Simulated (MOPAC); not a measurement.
# Si2N2H6SF2 (SMILES N[SiH](F)S[SiH](N)F): PM6-D3H4

Aim: the vertical ionisation energy of Si2N2H6SF2 at PM6-D3H4, from 2 runs. 

The results are computed with MOPAC 23.2.5.

7 further runs of the same task are left out: 1 that didn't finish, 6 set aside as unsound or not needed.

## 1. Starting point

The species is Si2N2H6SF2 (13 atoms), meant as a singlet with charge 0. As SMILES, `N[SiH](F)S[SiH](N)F`. The shape was relaxed beforehand at PM6-D3H4. This is one conformer, not always the lowest.

Bond lengths: N1–Si2 1.698 Å, Si2–F3 1.578 Å, Si2–S4 2.079 Å, S4–Si5 2.079 Å, Si5–N6 1.698 Å, Si5–F7 1.578 Å, N1–H8 1.022 Å, N1–H9 1.027 Å, Si2–H10 1.442 Å, Si5–H11 1.442 Å, N6–H12 1.027 Å, N6–H13 1.022 Å. Some angles: N1–Si2–F3 110.3°, N1–Si2–S4 115.2°, F3–Si2–S4 108.4°, Si2–S4–Si5 113.2°, S4–Si5–N6 115.2°, S4–Si5–F7 108.4°, N6–Si5–F7 110.3°, N1–Si2–H10 111.1°, F3–Si2–H10 105.2°, S4–Si2–H10 106.1°.

## 2. The harmonic vibrations at PM6-D3H4

calc.mop reads:

```
PM6-D3H4 FORCE THERMO(298,398,100) AUX(PRECISION=9) THREADS=1
F2H6N2SSi2 frequencies

N     -0.471791 +1    -1.960045 +1     1.386522 +1
Si    -1.111736 +1    -1.368645 +1    -0.070705 +1
F     -2.332750 +1    -0.411756 +1     0.217048 +1
S      0.240448 +1    -0.362021 +1    -1.287273 +1
Si     1.154139 +1     1.247720 +1    -0.340610 +1
N      0.092013 +1     2.415081 +1     0.285492 +1
F      2.089015 +1     0.690257 +1     0.801541 +1
H     -0.953301 +1    -1.951292 +1     2.287790 +1
H      0.504892 +1    -2.267643 +1     1.465674 +1
H     -1.651316 +1    -2.439026 +1    -0.871707 +1
H      2.048513 +1     1.828079 +1    -1.311095 +1
H     -0.812794 +1     2.618364 +1    -0.155791 +1
H      0.212391 +1     2.904877 +1     1.174245 +1
```

Command:

```sh
mopac calc.mop
```

calc.out:

```text
MOPAC v23.2.5
PM6-D3H4 CALCULATION RESULTS
[...]
           Empirical Formula: H6 N2 Si2 F2 S  =    13 atoms
      MOLECULAR POINT GROUP   :   C2
[...]
 DIPOLE           X         Y         Z       TOTAL
 POINT-CHG.    -0.592     0.690     0.112     0.916
 HYBRID        -1.015     1.169     0.200     1.561
 SUM           -1.607     1.859     0.312     2.477
          GRADIENT NORM =   0.08183
[...]
          ZERO POINT ENERGY      43.873 KCAL/MOL
[...]
 FREQUENCY            28.32         Si 5 -- N  6         +18.8% (917.6%)      0.1%
[...]
 FREQUENCY            30.79         N  1 -- Si 2         +15.2% (542.9%)      0.7%
[...]
 FREQUENCY          2735.84         N  6 -- H 12         +28.7% ( 55.4%)     98.8%
[...]
 FREQUENCY          2735.94         N  1 -- H  9         +28.4% ( 55.2%)     98.7%
[...]
 FREQUENCY          2860.72         N  6 -- H 13         +29.0% ( 52.1%)     99.3%
[...]
 FREQUENCY          2862.48         N  1 -- H  8         +29.3% ( 52.4%)     99.2%
[...]
   TEMP. (K)   PARTITION FUNCTION   H.O.F.    ENTHALPY  HEAT CAPACITY ENTROPY
                                   KCAL/MOL   CAL/MOLE    CAL/K/MOL  CAL/K/MOL
 298.00  VIB.     0.2014D+05                  5420.1125    31.9509    37.8822
         ROT.     0.3194D+06                   888.2803     2.9808    28.1669
         INT.     0.6432D+10                  6308.3928    34.9317    66.0491
         TRA.     0.1962D+28                  1480.4672     4.9680    41.1221
         TOT.                     -258.184    7788.8600    39.8998   107.1712
 298.00  VIB.     0.2014D+05                  5420.1125    31.9509    37.8822
         ROT.     0.3194D+06                   888.2803     2.9808    28.1669
[...]
           FORCE CONSTANT IN CARTESIAN COORDINATES (Millidynes/A)
    ATOM   CHEMICAL       X               Y               Z
   NUMBER   SYMBOL  FORCE CONSTANT  FORCE CONSTANT  FORCE CONSTANT
      1       N        8.109416        5.122309        1.559406
      2      Si        7.377560        5.200835        4.269345
      3       F        0.743970        2.938154        0.293052
      4       S        1.032457        1.284175        3.487384
      5      Si        5.216357        7.182008        4.449376
      6       N        4.486004        7.897126        2.408001
      7       F        3.099901        0.530213        0.345060
      8       H        1.990388        2.954745        0.440892
      9       H        1.799369        2.844903        0.663738
     10       H        0.647838        0.732506        2.001312
[...]
 * JOB ENDED NORMALLY *
[...]
```

It took 0.34 s on 1 thread of Arm Neoverse V2, shared host.

## 3. The doublet cation: the energy at PM6-D3H4

run.mop reads:

```
PM6-D3H4 CHARGE=1 UHF 1SCF DISP AUX(PRECISION=6) T=10M THREADS=1
job F2H6N2SSi2

N     -0.471791 +1    -1.960045 +1     1.386522 +1
Si    -1.111736 +1    -1.368645 +1    -0.070705 +1
F     -2.332750 +1    -0.411756 +1     0.217048 +1
S      0.240448 +1    -0.362021 +1    -1.287273 +1
Si     1.154139 +1     1.247720 +1    -0.340610 +1
N      0.092013 +1     2.415081 +1     0.285492 +1
F      2.089015 +1     0.690257 +1     0.801541 +1
H     -0.953301 +1    -1.951292 +1     2.287790 +1
H      0.504892 +1    -2.267643 +1     1.465674 +1
H     -1.651316 +1    -2.439026 +1    -0.871707 +1
H      2.048513 +1     1.828079 +1    -1.311095 +1
H     -0.812794 +1     2.618364 +1    -0.155791 +1
H      0.212391 +1     2.904877 +1     1.174245 +1
```

Command:

```sh
mopac run.mop
```

run.out:

```text
MOPAC v23.2.5
PM6-D3H4 CALCULATION RESULTS
[...]
           Empirical Formula: H6 N2 Si2 F2 S  =    13 atoms
      MOLECULAR POINT GROUP   :   C2
[...]
     SCF FIELD WAS ACHIEVED
[...]
                              SUM =        -53.07530 KCAL/MOL = FINAL HEAT OF FORMATION
          TOTAL ENERGY            =      -1702.02343 EV
          ELECTRONIC ENERGY       =      -5411.05354 EV
          CORE-CORE REPULSION     =       3709.03010 EV
          COSMO AREA              =        164.72 SQUARE ANGSTROMS
          COSMO VOLUME            =        170.26 CUBIC ANGSTROMS
          IONIZATION POTENTIAL    =         14.371898 EV
          ALPHA SOMO LUMO (EV)    =        -14.466 -5.478
          BETA  SOMO LUMO (EV)    =        -14.372 -8.414
          NO. OF ALPHA ELECTRONS  =         22
          NO. OF BETA  ELECTRONS  =         21
          MOLECULAR WEIGHT        =        160.2886         POINT GROUP:  C2
[...]
                             CARTESIAN COORDINATES
   1    N       -0.471791000    -1.960045000     1.386522000
   2   Si       -1.111736000    -1.368645000    -0.070705000
   3    F       -2.332750000    -0.411756000     0.217048000
   4    S        0.240448000    -0.362021000    -1.287273000
   5   Si        1.154139000     1.247720000    -0.340610000
   6    N        0.092013000     2.415081000     0.285492000
   7    F        2.089015000     0.690257000     0.801541000
   8    H       -0.953301000    -1.951292000     2.287790000
   9    H        0.504892000    -2.267643000     1.465674000
  10    H       -1.651316000    -2.439026000    -0.871707000
  11    H        2.048513000     1.828079000    -1.311095000
  12    H       -0.812794000     2.618364000    -0.155791000
  13    H        0.212391000     2.904877000     1.174245000
[...]
              NET ATOMIC CHARGES AND DIPOLE CONTRIBUTIONS
  ATOM NO.   TYPE          CHARGE      No. of ELECS.   s-Pop       p-Pop       d-Pop
    1          N          -0.578466        5.5785     1.48189     4.09658
    2         Si           0.697553        3.3024     1.00443     1.11959     1.17843
    3          F          -0.294571        7.2946     1.92976     5.36481
    4          S           0.173903        5.8261     1.84689     3.85556     0.12365
    5         Si           0.697642        3.3024     1.00445     1.11966     1.17825
    6          N          -0.578667        5.5787     1.48192     4.09675
    7          F          -0.294476        7.2945     1.92975     5.36472
    8          H           0.284686        0.7153     0.71531
    9          H           0.268401        0.7316     0.73160
   10          H           0.035460        0.9645     0.96454
   11          H           0.035460        0.9645     0.96454
   12          H           0.268392        0.7316     0.73161
[...]
 DIPOLE           X         Y         Z       TOTAL
 POINT-CHG.     0.453    -0.636    -2.266     2.397
 HYBRID        -0.185     0.260     0.935     0.988
 SUM            0.268    -0.377    -1.332     1.410
[...]
 * JOB ENDED NORMALLY *
[...]
```

Run time: 0.08 s. Hardware: 1 thread of Arm Neoverse V2, shared host.

## 4. Summary of results

Level: PM6-D3H4.

```
                                          quantity            value
                run 2, PM6-D3H4: heat of formation  -258.2 kcal/mol
       run 2, PM6-D3H4: lowest harmonic wavenumber          28 cm⁻¹
      run 2, PM6-D3H4: highest harmonic wavenumber        2862 cm⁻¹
                run 2, PM6-D3H4: zero-point energy     183.6 kJ/mol
                      doublet cation: total energy     -62.54821 Eh
        doublet cation: HOMO energy (over α and β)        -14.37 eV
        doublet cation: LUMO energy (over α and β)         -8.41 eV
                 doublet cation: dispersion energy     -6.51 kJ/mol
                 doublet cation: heat of formation   -53.1 kcal/mol
                              doublet cation: ⟨S²⟩            0.767
vertical ionisation energy (to the doublet cation)         8.894 eV
```

**Reading.** The vertical ionisation energy comes to 8.89 eV (858 kJ/mol). All 33 modes (run 2, PM6-D3H4) are real, though the softest (28 cm⁻¹) is within numerical noise.
